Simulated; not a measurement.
# Hf on C(111), H-covered but for one site, underside capped with H: molecular dynamics

Purpose: to see how the atoms of the slab or sheet move when hot. The start is relaxed first. Runs: 40 steps of 0.5 fs under a Langevin thermostat at 500 K; 50 steps of 0.5 fs under a Langevin thermostat at 750 K. The slab cell is 2×2, and the adsorbate is set down on it by hand.

All numbers below are computed with an electronic-structure code (DFT PBE, plane waves, PAW, scalar-relativistic, collinear spin).

## Step 1: The system as given

The cell holds 24 atoms (C16H7Hf): a = 5.049 Å, b = 5.049 Å, c = 17.776 Å, α = 90.00°, β = 90.00°, γ = 60.00°.

The coordinates stand in the first input below.

## Step 2: Preparing the start

input.yaml reads:

```yaml
crystal:
  lattice:
    - [5.048742, 0.0, 0.0]
    - [2.524371, 4.372339, 0.0]
    - [0.0, 0.0, 17.776426]
  atoms:
    - { symbol: H, position: [0.1666667, 0.1666667, 0.0562543] }
    - { symbol: H, position: [0.6666667, 0.1666667, 0.0562543] }
    - { symbol: H, position: [0.1666667, 0.6666667, 0.0562543] }
    - { symbol: H, position: [0.6666667, 0.6666667, 0.0562543] }
    - { symbol: C, position: [0.1666667, 0.1666667, 0.118134] }
    - { symbol: C, position: [0.6666667, 0.1666667, 0.118134] }
    - { symbol: C, position: [0.1666667, 0.6666667, 0.118134] }
    - { symbol: C, position: [0.6666667, 0.6666667, 0.118134] }
    - { symbol: C, position: [-0.1666667, 0.3333333, 0.147121] }
    - { symbol: C, position: [0.3333333, 0.3333333, 0.147121] }
    - { symbol: C, position: [-0.1666667, 0.8333333, 0.147121] }
    - { symbol: C, position: [0.3333333, 0.8333333, 0.147121] }
    - { symbol: C, position: [-0.1666667, 0.3333333, 0.234082] }
    - { symbol: C, position: [0.3333333, 0.3333333, 0.234082] }
    - { symbol: C, position: [-0.1666667, 0.8333333, 0.234082] }
    - { symbol: C, position: [0.3333333, 0.8333333, 0.234082] }
    - { symbol: C, position: [0.0, 0.0, 0.2630689] }
    - { symbol: C, position: [0.5, 0.0, 0.2630689] }
    - { symbol: C, position: [0.0, 0.5, 0.2630689] }
    - { symbol: C, position: [0.5, 0.5, 0.2630689] }
    - { symbol: H, position: [0.5, 0.0, 0.3249487] }
    - { symbol: H, position: [0.0, 0.5, 0.3249487] }
    - { symbol: H, position: [0.5, 0.5, 0.3249487] }
    - { symbol: Hf, position: [0.3562864, 0.628764, 0.4374572], spin: 1.0 }
magnetization:
  spin_polarized: true
basis:
  ecutwfc: 420.0
kpoints:
  mp_grid: { grid: [2, 2, 1] }
hamiltonian:
  xc: pbe
  pseudopotentials: { kind: paw, paw: { folder: soft_1 } }
scf:
  occupations: { method: fermi_dirac, width: 0.02 }
  lower_state_search: "off"
relax:
  f_tol: 0.08
  max_steps: 25
  adjacent_minimum: "off"
  constraints: [{ sites: [0, 1, 2, 3, 4, 5, 6, 7, 8, 9, 10, 11] }]
```

Run with:

```sh
dft run input.yaml --threads 1 --pin off --max-ram 3072MiB --backend cpu --events-out ev --progress --plain --runs-dir out
```

Log, cut to the lines that bear on the results:

```text
Warning: RAYON_NUM_THREADS=1 ignored (pool sized by the plan → 1); use --threads N
[...]
Pseudopotentials: kind: paw
Pseudopotential: H, paw, valence charge 1, recommended cutoff 420 eV (normal), <dir>
Pseudopotential: C, paw, valence charge 4, recommended cutoff 420 eV (normal), <dir>
Pseudopotential: Hf, paw, valence charge 26, recommended cutoff 420 eV (normal), <dir>
Functional definition: PBE
[...]
Crystal: 24 atoms, lattice volume = 392.411 Å³
Basis set: ecut = 420 eV, 7721 PW (Γ), exchange–correlation on 72×72×240 points (8 copies of the dense FFT grid, shifted against one another)
Bands: 73, of which v1, the nominal top of the filled ones, is band 49 counted from 1 (48 counted from 0)
Symmetry: 1 space group operations
[...]
SCF iter  21: F=-19840.049600 eV  HF=-19840.049600 eV  |F-HF|=2.13e-8  |Δ(HF+E_count)|=   5.71e-6  Δρ=1.26e-5 (↑1.26e-5 ↓7.33e-6)  dr2=3.10e-7  dr2_m=2.91e-7  M=1.497 μB ∫|m|=1.784 μB  ethr=4.68e-9  ⟨swp⟩=1.2  Hψ=1541  notcnv=0
[...]
relax step   1: F+E_penalty+E_count = -19840.04959990 eV  Δ(F+E_penalty+E_count) = +0.000e0 eV  max|allowed force component| = 2.578e0 eV/Å  Δτ_max = 0.0000 Å  (21 SCF iters, dr2 threshold 1.00e-4 eV, accepted)
[...]
relax step   2: F+E_penalty+E_count = -19840.40543613 eV  Δ(F+E_penalty+E_count) = -3.558e-1 eV  max|allowed force component| = 7.744e-1 eV/Å  Δτ_max = 0.1971 Å  (10 SCF iters, dr2 threshold 1.00e-4 eV, accepted)
[...]
spin=Collinear: Resta preconditioning applied to the charge; magnetization (m = ρ↑ − ρ↓) channel mixes plain (no charge-response kernel on spin).
```

## Step 3: The output, continued: start relaxed

Output, continued:

```text
relax step   3: F+E_penalty+E_count = -19840.61941859 eV  Δ(F+E_penalty+E_count) = -2.140e-1 eV  max|allowed force component| = 7.468e-1 eV/Å  Δτ_max = 0.1950 Å  (10 SCF iters, dr2 threshold 3.75e-5 eV, accepted)
preconditioner: auto → Resta (q_TF=auto, 2.161 Å⁻¹)  ε∞=2.5  [insulator: Δε(μ)=0.130 eV  Ē_g=14.229 eV  σ=0.020 eV  W_gap=0.92  n_scr=66 (ndim 8)  ℏωp=17.7 eV  f_vac=0.490  D(μ)=1.11/eV (n_scr^D=4)  ε∞_Penn≈2.5  vacuum switching on, ρ_ref=1.5e-2 e/Å³]
spin=Collinear: Resta preconditioning applied to the charge; magnetization (m = ρ↑ − ρ↓) channel mixes plain (no charge-response kernel on spin).
relax step   4: F+E_penalty+E_count = -19840.85457464 eV  Δ(F+E_penalty+E_count) = -2.352e-1 eV  max|allowed force component| = 8.763e-1 eV/Å  Δτ_max = 0.1950 Å  (10 SCF iters, dr2 threshold 5.03e-5 eV, accepted)
preconditioner: auto → Resta (q_TF=auto, 2.161 Å⁻¹)  ε∞=2.5  [insulator: Δε(μ)=0.112 eV  Ē_g=14.256 eV  σ=0.020 eV  W_gap=0.89  n_scr=66 (ndim 8)  ℏωp=17.7 eV  f_vac=0.496  D(μ)=1.46/eV (n_scr^D=4)  ε∞_Penn≈2.5  vacuum switching on, ρ_ref=1.5e-2 e/Å³]
spin=Collinear: Resta preconditioning applied to the charge; magnetization (m = ρ↑ − ρ↓) channel mixes plain (no charge-response kernel on spin).
relax step   5: F+E_penalty+E_count = -19841.12889699 eV  Δ(F+E_penalty+E_count) = -2.743e-1 eV  max|allowed force component| = 1.116e0 eV/Å  Δτ_max = 0.1951 Å  (9 SCF iters, dr2 threshold 1.00e-4 eV, accepted)
preconditioner: auto → Resta (q_TF=auto, 2.161 Å⁻¹)  ε∞=2.5  [insulator: Δε(μ)=0.093 eV  Ē_g=14.303 eV  σ=0.020 eV  W_gap=0.82  n_scr=66 (ndim 8)  ℏωp=17.7 eV  f_vac=0.502  D(μ)=2.09/eV (n_scr^D=4)  ε∞_Penn≈2.5  vacuum switching on, ρ_ref=1.5e-2 e/Å³]
spin=Collinear: Resta preconditioning applied to the charge; magnetization (m = ρ↑ − ρ↓) channel mixes plain (no charge-response kernel on spin).
relax step   6: F+E_penalty+E_count = -19841.43952202 eV  Δ(F+E_penalty+E_count) = -3.106e-1 eV  max|allowed force component| = 1.169e0 eV/Å  Δτ_max = 0.1951 Å  (9 SCF iters, dr2 threshold 1.00e-4 eV, accepted)
preconditioner: auto → Resta (q_TF=auto, 2.161 Å⁻¹)  ε∞=2.5  [insulator: Δε(μ)=0.074 eV  Ē_g=14.368 eV  σ=0.020 eV  W_gap=0.73  n_scr=66 (ndim 8)  ℏωp=17.7 eV  f_vac=0.508  D(μ)=2.98/eV (n_scr^D=6)  ε∞_Penn≈2.5  vacuum switching on, ρ_ref=1.5e-2 e/Å³]
spin=Collinear: Resta preconditioning applied to the charge; magnetization (m = ρ↑ − ρ↓) channel mixes plain (no charge-response kernel on spin).
relax step   7: F+E_penalty+E_count = -19841.74666248 eV  Δ(F+E_penalty+E_count) = -3.071e-1 eV  max|allowed force component| = 9.739e-1 eV/Å  Δτ_max = 0.1950 Å  (11 SCF iters, dr2 threshold 1.00e-4 eV, accepted)
preconditioner: auto → LDOS  [metal: Δε(μ)=0.038 eV  Ē_g=14.447 eV  σ=0.020 eV  W_gap=0.44  n_scr=66 (ndim 8)  ℏωp=17.7 eV  f_vac=0.516  D(μ)=5.10/eV (n_scr^D=26)]
spin=Collinear: LDOS preconditioning applied to the charge; magnetization (m = ρ↑ − ρ↓) channel mixes plain (no charge-response kernel on spin).
relax step   8: F+E_penalty+E_count = -19841.99771353 eV  Δ(F+E_penalty+E_count) = -2.511e-1 eV  max|allowed force component| = 5.713e-1 eV/Å  Δτ_max = 0.1950 Å  (14 SCF iters, dr2 threshold 1.00e-4 eV, accepted)
preconditioner: auto → Resta (q_TF=auto, 2.161 Å⁻¹)  ε∞=2.5  [insulator: Δε(μ)=0.252 eV  Ē_g=14.462 eV  σ=0.020 eV  W_gap=1.00  n_scr=66 (ndim 8)  ℏωp=17.7 eV  f_vac=0.517  D(μ)=0.05/eV (n_scr^D=0)  ε∞_Penn≈2.5  vacuum switching on, ρ_ref=1.5e-2 e/Å³]
spin=Collinear: Resta preconditioning applied to the charge; magnetization (m = ρ↑ − ρ↓) channel mixes plain (no charge-response kernel on spin).
relax step   9: F+E_penalty+E_count = -19842.09648535 eV  Δ(F+E_penalty+E_count) = -9.877e-2 eV  max|allowed force component| = 3.023e-1 eV/Å  Δτ_max = 0.2000 Å  (9 SCF iters, dr2 threshold 1.00e-4 eV, accepted)
preconditioner: auto → Resta (q_TF=auto, 2.161 Å⁻¹)  ε∞=2.5  [insulator: Δε(μ)=0.220 eV  Ē_g=14.440 eV  σ=0.020 eV  W_gap=0.99  n_scr=66 (ndim 8)  ℏωp=17.7 eV  f_vac=0.516  D(μ)=0.13/eV (n_scr^D=0)  ε∞_Penn≈2.5  vacuum switching on, ρ_ref=1.5e-2 e/Å³]
spin=Collinear: Resta preconditioning applied to the charge; magnetization (m = ρ↑ − ρ↓) channel mixes plain (no charge-response kernel on spin).
relax step  10: F+E_penalty+E_count = -19842.14499628 eV  Δ(F+E_penalty+E_count) = -4.851e-2 eV  max|allowed force component| = 2.266e-1 eV/Å  Δτ_max = 0.1950 Å  (10 SCF iters, dr2 threshold 2.56e-5 eV, accepted)
preconditioner: auto → Resta (q_TF=auto, 2.161 Å⁻¹)  ε∞=2.5  [insulator: Δε(μ)=0.210 eV  Ē_g=14.402 eV  σ=0.020 eV  W_gap=0.99  n_scr=66 (ndim 8)  ℏωp=17.7 eV  f_vac=0.516  D(μ)=0.15/eV (n_scr^D=0)  ε∞_Penn≈2.5  vacuum switching on, ρ_ref=1.5e-2 e/Å³]
spin=Collinear: Resta preconditioning applied to the charge; magnetization (m = ρ↑ − ρ↓) channel mixes plain (no charge-response kernel on spin).
relax step  11: F+E_penalty+E_count = -19842.15618852 eV  Δ(F+E_penalty+E_count) = -1.119e-2 eV  max|allowed force component| = 1.116e-1 eV/Å  Δτ_max = 0.1354 Å  (12 SCF iters, dr2 threshold 1.44e-5 eV, accepted)
preconditioner: auto → Resta (q_TF=auto, 2.161 Å⁻¹)  ε∞=2.5  [insulator: Δε(μ)=0.235 eV  Ē_g=14.379 eV  σ=0.020 eV  W_gap=0.99  n_scr=66 (ndim 8)  ℏωp=17.7 eV  f_vac=0.516  D(μ)=0.09/eV (n_scr^D=0)  ε∞_Penn≈2.5  vacuum switching on, ρ_ref=1.5e-2 e/Å³]
spin=Collinear: Resta preconditioning applied to the charge; magnetization (m = ρ↑ − ρ↓) channel mixes plain (no charge-response kernel on spin).
relax step  12: F+E_penalty+E_count = -19842.15771603 eV  Δ(F+E_penalty+E_count) = -1.528e-3 eV  max|allowed force component| = 1.922e-2 eV/Å  Δτ_max = 0.0475 Å  (16 SCF iters, accepted)
Magnetization: 1.0000 μB (49.0000 up, 48.0000 down)
Absolute magnetization: 1.2272 μB (∫|ρ↑−ρ↓|, with the PAW one-centre terms)
Spin contamination: 0.1127 ħ² per cell (⟨S²⟩ above its minimum at these occupations)
Per-site moments (μB) at R_I (Å): [(-7.198909122819108e-5, 0.4537499620302827), (5.491305046786311e-5, 0.4537499620302827), (-1.1451131254419853e-5, 0.4537499620302827), (0.00011124179277235947, 0.4537499620302827), (-5.516088754054168e-6, 0.4537499620302827), (8.63924897715239e-5, 0.4537499620302827), (6.444828795388985e-5, 0.4537499620302827), (-0.00013569028178241326, 0.4537499620302827), (0.00015346501307944238, 0.6376650820106887), (-0.00044722705980968863, 0.6374933902805096), (5.5984906053110195e-5, 0.6376650820106887), (-0.001349472939540939, 0.6376650820106889), (0.0009763840019449501, 0.63243199082534), (9.320929539128353e-5, 0.6321711974352318), (0.001241962933010725, 0.6323362119464377), (-3.184284654179945e-5, 0.632987590834979), (-0.008104918518060129, 0.637792620113361), (0.001588407698721908, 0.46276762912249536), (0.0025082574017540682, 0.4633462205311685), (-0.0011027847789845003, 0.4639171124384497), (0.00010013898596129951, 0.46276762912249536), (0.0003534368618450893, 0.4633462205311685), (-0.00027235788885413773, 0.4639171124384497), (0.32823075833958243, 0.9413805888738984)]
Free energy (F): -19842.157716 eV
Harris-Foulkes:  -19842.157716 eV  (|F-HF|=9.79e-10)
Internal energy: -19842.157506 eV  (E = F + TS)
E sigma→0 (E₀):  -19842.157611 eV
Entropy (-TS):   -0.000210 eV (-0.009 meV/atom)
Fermi energy:    2.598963 eV
--- Per-component energies (eV) ---
  E_band       = -937.178591
  E_kinetic    = 1936.816119
  E_local      = -53511.965427  (includes V_loc(G=0)·N_el)
  E_nonlocal   = 427.721844
  E_hartree    = 25832.891350
  E_xc         = -1087.428812
  E_vxc        = -1270.815084  (∫ρ·V_xc dr)
  E_paw        = -9299.109711  (= ΣΔE_a)
[...]
  E_vpaw       = -184.714670  (= ΣTr[D̂ρ^β])
  E_aug_tail   = -0.006845  (compensation charges beyond the density's cutoff)
  E_ewald      = 15858.923975
  E_smearing   = -0.000210  (= −TS)
  E_closure    = 0.000000  (closes the sum)
  Σ components = -19842.157716   (vs F -19842.157716, Δ=0.00e0)
--- Forces (eV/Å), atoms counted from 1 ---
  atom   1  H      0.00601625     0.00798542    -0.18745486
  atom   2  H     -0.00554532     0.00507786    -0.18858300
  atom   3  H     -0.00068601    -0.00906156    -0.18794596
  atom   4  H      0.00078998    -0.00443055    -0.20472385
  atom   5  C     -0.01925359    -0.01318698     1.18354016
  atom   6  C      0.01911392    -0.01444931     1.17583969
  atom   7  C      0.00150596     0.02226349     1.15982294
  atom   8  C      0.00017633     0.00092982     1.28309835
  atom   9  C     -0.01045013    -0.16735935    -0.87583325
  atom  10  C      0.01276507     0.00495026    -1.15587926
  atom  11  C      0.12686030     0.07759838    -0.95640251
  atom  12  C     -0.12028896     0.06357022    -1.01253369
  atom  13  C      0.00930942    -0.00474704    -0.01087148
  atom  14  C     -0.00214544     0.00684205     0.00700300
  atom  15  C     -0.00417972     0.00965094     0.00157757
  atom  16  C     -0.00130528    -0.00331853     0.00672209
  atom  17  C     -0.00642729     0.00506737    -0.00506415
  atom  18  C      0.01678577    -0.01401625    -0.00217271
  atom  19  C     -0.00542368    -0.01340739    -0.00165384
  atom  20  C     -0.01425870     0.01922218     0.00984398
  atom  21  H     -0.00426618     0.00652499    -0.00951961
  atom  22  H     -0.00107871     0.00910753    -0.00542641
  atom  23  H      0.00114126     0.00089692    -0.01240477
  atom  24  Hf     0.00084362     0.00428917    -0.01095856
  max |Σ_I F_I| component: 1.99e-5 eV/Å
--- Relaxed structure (12 steps of the walk, 12 accepted, 0 SCFs on fresh bases) ---
  F+E_penalty+E_count = -19842.15771603 eV   max|allowed force component| = 1.922e-2 eV/Å
  atoms:
    - { symbol: H, position: [0.16666669999999995, 0.16666670000000003, 0.05625430000000001] }
    - { symbol: H, position: [0.6666666999999998, 0.16666670000000003, 0.05625430000000001] }
    - { symbol: H, position: [0.1666666999999999, 0.6666667000000001, 0.05625430000000001] }
    - { symbol: H, position: [0.6666667, 0.6666667000000001, 0.05625430000000001] }
    - { symbol: C, position: [0.16666669999999995, 0.16666670000000003, 0.11813400000000003] }
    - { symbol: C, position: [0.6666666999999998, 0.16666670000000003, 0.11813400000000003] }
    - { symbol: C, position: [0.1666666999999999, 0.6666667000000001, 0.11813400000000003] }
    - { symbol: C, position: [0.6666667, 0.6666667000000001, 0.11813400000000003] }
    - { symbol: C, position: [-0.16666670000000003, 0.33333330000000005, 0.14712100000000003] }
    - { symbol: C, position: [0.33333329999999994, 0.33333330000000005, 0.14712100000000003] }
    - { symbol: C, position: [-0.16666670000000003, 0.8333333, 0.14712100000000003] }
    - { symbol: C, position: [0.33333329999999994, 0.8333333, 0.14712100000000003] }
    - { symbol: C, position: [-0.16575864615032143, 0.33172338735398343, 0.2350693585328216] }
    - { symbol: C, position: [0.333367343090323, 0.3333850475804228, 0.23405852477148192] }
    - { symbol: C, position: [-0.16593998791441195, 0.8338668944288936, 0.23474214663926596] }
    - { symbol: C, position: [0.3324180524300756, 0.8338720194828835, 0.23455947560620194] }
    - { symbol: C, position: [0.0008322718121696656, -0.0009191497220404188, 0.2647842295287352] }
    - { symbol: C, position: [0.49976885374868824, 0.0005233514041614937, 0.2610678545160733] }
    - { symbol: C, position: [0.0001967262320904939, 0.5000723267204603, 0.2611185410099877] }
    - { symbol: C, position: [0.500015911151882, 0.4999339743919067, 0.26115582406827687] }
    - { symbol: H, position: [0.49868490119486, 0.0041427447477331595, 0.3241707140183802] }
    - { symbol: H, position: [0.0040099448768601, 0.4972154875943285, 0.3242993837163765] }
    - { symbol: H, position: [0.49962731523891246, 0.49666237377147904, 0.3244143285704502] }
    - { symbol: Hf, position: [0.03687083872636615, 0.962910263675674, 0.3927538920866931] }
```

Run time: 3.4 min. Hardware: 1 thread of Arm Neoverse V2, shared host; peak memory 0.78 GiB.

Relaxation path:

```csv
step,energy from step 1 (eV/cell),largest force component (eV/Å)
1,0.0000,2.5780
2,-0.3558,0.7744
3,-0.5698,0.7468
4,-0.8050,0.8763
5,-1.0793,1.1156
6,-1.3899,1.1689
7,-1.6971,0.9739
8,-1.9481,0.5713
9,-2.0469,0.3023
10,-2.0954,0.2266
11,-2.1066,0.1116
12,-2.1081,0.0192
```

Step 1 is the start. 12 atoms are held fixed.

Largest move: Hf24, 1.83 Å.

## Step 4: Run 1

40 steps of 0.5 fs under a Langevin thermostat at 500 K, from the relaxed start.

input.yaml reads:

```yaml
crystal:
  lattice:
    - [5.048742, 0.0, 0.0]
    - [2.524371, 4.372339, 0.0]
    - [0.0, 0.0, 17.776426]
  atoms:
    - { symbol: H, position: [0.1666667, 0.1666667, 0.0562543] }
    - { symbol: H, position: [0.6666667, 0.1666667, 0.0562543] }
    - { symbol: H, position: [0.1666667, 0.6666667, 0.0562543] }
    - { symbol: H, position: [0.6666667, 0.6666667, 0.0562543] }
    - { symbol: C, position: [0.1666667, 0.1666667, 0.118134] }
    - { symbol: C, position: [0.6666667, 0.1666667, 0.118134] }
    - { symbol: C, position: [0.1666667, 0.6666667, 0.118134] }
    - { symbol: C, position: [0.6666667, 0.6666667, 0.118134] }
    - { symbol: C, position: [-0.1666667, 0.3333333, 0.147121] }
    - { symbol: C, position: [0.3333333, 0.3333333, 0.147121] }
    - { symbol: C, position: [-0.1666667, 0.8333333, 0.147121] }
    - { symbol: C, position: [0.3333333, 0.8333333, 0.147121] }
    - { symbol: C, position: [-0.16575865, 0.33172339, 0.23506936] }
    - { symbol: C, position: [0.33336734, 0.33338505, 0.23405852] }
    - { symbol: C, position: [-0.16593999, 0.83386689, 0.23474215] }
    - { symbol: C, position: [0.33241805, 0.83387202, 0.23455948] }
    - { symbol: C, position: [0.00083227, -0.00091915, 0.26478423] }
    - { symbol: C, position: [0.49976885, 0.00052335, 0.26106785] }
    - { symbol: C, position: [0.00019673, 0.50007233, 0.26111854] }
    - { symbol: C, position: [0.50001591, 0.49993397, 0.26115582] }
    - { symbol: H, position: [0.4986849, 0.00414274, 0.32417071] }
    - { symbol: H, position: [0.00400994, 0.49721549, 0.32429938] }
    - { symbol: H, position: [0.49962732, 0.49666237, 0.32441433] }
    - { symbol: Hf, position: [0.03687084, 0.96291026, 0.39275389], spin: 0.33 }
magnetization:
  spin_polarized: true
basis:
  ecutwfc: 420.0
kpoints:
  mp_grid: { grid: [2, 2, 1] }
hamiltonian:
  xc: pbe
  pseudopotentials: { kind: paw, paw: { folder: soft_1 } }
scf:
  occupations: { method: fermi_dirac, width: 0.02 }
  lower_state_search: "off"
md:
  timestep: 0.5
  n_steps: 40
  ensemble: nvt_langevin
  temperature: 500.0
  initial_velocities: maxwell_boltzmann
  seed: 492970
  friction: 0.01
  constraints: [{ sites: [0, 1, 2, 3, 4, 5, 6, 7, 8, 9, 10, 11] }]
```

Run with:

```sh
dft run input.yaml --threads 1 --pin off --max-ram 3072MiB --backend cpu --events-out ev --progress --plain --runs-dir out
```

Log, cut to the lines that bear on the results:

```text
Warning: md: disabling space-group detection — thermal motion breaks the input geometry's symmetry, so no spatial operation reduces the k-mesh or symmetrises the density; time reversal is kept, so that k and −k are solved as one point where they differ and the mesh holds both, and exact [...]
Warning: RAYON_NUM_THREADS=1 ignored (pool sized by the plan → 1); use --threads N
[...]
[... 3 set-up lines as earlier in the session ...]
[...]
md step     4: t =     2.00 fs  T =   434.5 K  F+E_penalty+E_count = -19842.06159011 eV  E_kin = 0.673934 eV  (14 SCF iters)
[...]
md step     6: t =     3.00 fs  T =   364.4 K  F+E_penalty+E_count = -19841.97725848 eV  E_kin = 0.565196 eV  (14 SCF iters)
[...]
md step     7: t =     3.50 fs  T =   325.1 K  F+E_penalty+E_count = -19841.93823749 eV  E_kin = 0.504218 eV  (14 SCF iters)
[...]
md step     8: t =     4.00 fs  T =   301.8 K  F+E_penalty+E_count = -19841.90074217 eV  E_kin = 0.468095 eV  (14 SCF iters)
[...]
spin=Collinear: Resta preconditioning applied to the charge; magnetization (m = ρ↑ − ρ↓) channel mixes plain (no charge-response kernel on spin).
```

## Step 5: The output, continued: dynamics from the start

Output, continued, cut to the lines that bear on the results:

```text
md step     9: t =     4.50 fs  T =   284.1 K  F+E_penalty+E_count = -19841.86334874 eV  E_kin = 0.440669 eV  (14 SCF iters)
[...]
md step    17: t =     8.50 fs  T =   186.2 K  F+E_penalty+E_count = -19841.67923165 eV  E_kin = 0.288780 eV  (13 SCF iters)
[...]
md step    25: t =    12.50 fs  T =   306.9 K  F+E_penalty+E_count = -19841.82328727 eV  E_kin = 0.476031 eV  (10 SCF iters)
[...]
md step    39: t =    19.50 fs  T =   218.6 K  F+E_penalty+E_count = -19841.57034678 eV  E_kin = 0.339066 eV  (12 SCF iters)
[...]
md step    40: t =    20.00 fs  T =   198.7 K  F+E_penalty+E_count = -19841.55723155 eV  E_kin = 0.308173 eV  (13 SCF iters)
SCF converged after 13 iterations
Magnetization: 1.0000 μB (49.0000 up, 48.0000 down)
Absolute magnetization: 1.2388 μB (∫|ρ↑−ρ↓|, with the PAW one-centre terms)
Spin contamination: 0.1203 ħ² per cell (⟨S²⟩ above its minimum at these occupations)
```

## Step 6: The log goes on: dynamics from the start

Output, continued, cut to the lines that bear on the results:

```text
[...]
Free energy (F): -19841.557232 eV
[...]
E sigma→0 (E₀):  -19841.557118 eV
Entropy (-TS):   -0.000228 eV (-0.010 meV/atom)
Fermi energy:    2.671698 eV
[...]
--- Forces (eV/Å), atoms counted from 1 ---
  atom   1  H      0.03410457     0.05148746    -0.18321289
  atom   2  H     -0.02582511     0.06581811    -0.20458336
  atom   3  H     -0.01763431     0.08658061    -0.20085253
  atom   4  H     -0.01605796    -0.00952185    -0.17080341
  atom   5  C     -0.02058478     0.00268597     0.89206566
  atom   6  C      0.01651153    -0.07592568     0.94230541
  atom   7  C     -0.05223753     0.07592935     0.96364073
  atom   8  C      0.06299010     0.06219714     1.53408409
[...]
--- MD trajectory: 40 steps, t = 0.0 → 20.0 fs ---
  final state: T = 198.7 K   F+E_penalty+E_count = -19841.55723155 eV   E_kin = 0.308173 eV
```

Run time: 14 min. Hardware: 1 thread of Arm Neoverse V2, shared host; peak memory 0.81 GiB.

[end of part 1 of 2]
